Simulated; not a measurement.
# BrH3OSi, SMILES O[SiH2]Br: the interaction energy of a dimer with the counterpoise correction

Computed with an electronic-structure code through its Python package.

Notebook, run cell by cell (the value of a cell's last expression is shown):

```python
import dft as az
```

```python
FIRST = [
    ('O', (-1.2971, -0.0958, -0.085)),
    ('Si', (0.2379, 0.2163, 0.2949)),
    ('Br', (1.4244, -0.8965, -1.1834)),
    ('H', (-1.4084, -0.6147, -0.8696)),
    ('H', (0.5377, 1.6597, 0.1819)),
    ('H', (0.5055, -0.2688, 1.6613)),
]
SECOND = [
    ('O', (-2.0134, 1.8032, 4.5069)),
    ('Si', (-2.4729, 2.9354, 3.4557)),
    ('Br', (-1.1247, 2.6924, 1.7367)),
    ('H', (-1.3325, 1.2267, 4.1885)),
    ('H', (-3.8704, 2.7292, 3.0191)),
    ('H', (-2.3078, 4.2638, 4.0738)),
]
```

```python
def energy(atoms, ghosts=()):
    molecule = az.Crystal.molecule()
    for symbol, xyz in atoms:
        molecule = molecule.atom(symbol, xyz)
    calc = (
        molecule.calculation()
        .basis(gaussian='def2-SVP')  # atom-centred Gaussian functions
        .functional('pbe0', dispersion='d4')
    )
    deck = calc.input()
    if ghosts:
        deck = deck.set(az.key.basis.gaussian.ghost_atoms, [{'symbol': s, 'position_ang': list(xyz)} for s, xyz in ghosts])
    return az.Session.from_dict(deck).plan().execute().report['free_energy_ev']

# monomers in their own basis and in the basis of the dimer
both = energy(FIRST + SECOND)
alone = energy(FIRST) + energy(SECOND)
ghosted = energy(FIRST, SECOND) + energy(SECOND, FIRST)
print(f'dimer {both:.6f} eV')
print(f'interaction, uncorrected   {23.060548 * (both - alone):8.3f} kcal/mol')
print(f'interaction, counterpoise  {23.060548 * (both - ghosted):8.3f} kcal/mol')
print(f'basis-set superposition    {23.060548 * (alone - ghosted):8.3f} kcal/mol')
```

    dimer -159991.577470 eV
    interaction, uncorrected      1.553 kcal/mol
    interaction, counterpoise     2.455 kcal/mol
    basis-set superposition       0.902 kcal/mol

Uncorrected it is 1.553 kcal/mol, with the counterpoise correction 2.455 kcal/mol; the difference, 0.90 kcal/mol, is the superposition error. In this basis both values are repulsive.

Caveats:
- Total energies depend on the basis set; only differences at equal settings carry meaning.
- The dimer is a generated trial pose of unrelaxed monomers, not a minimum, so the figure is no binding energy, and the basis set is small.
- Finished in 19 s on 1 thread of Intel(R) Xeon(R) Platinum 8488C (Sapphire Rapids) (shared host), peak memory 0.53 GiB.

(Lines on the test bed's own set-up are left out of the output.)
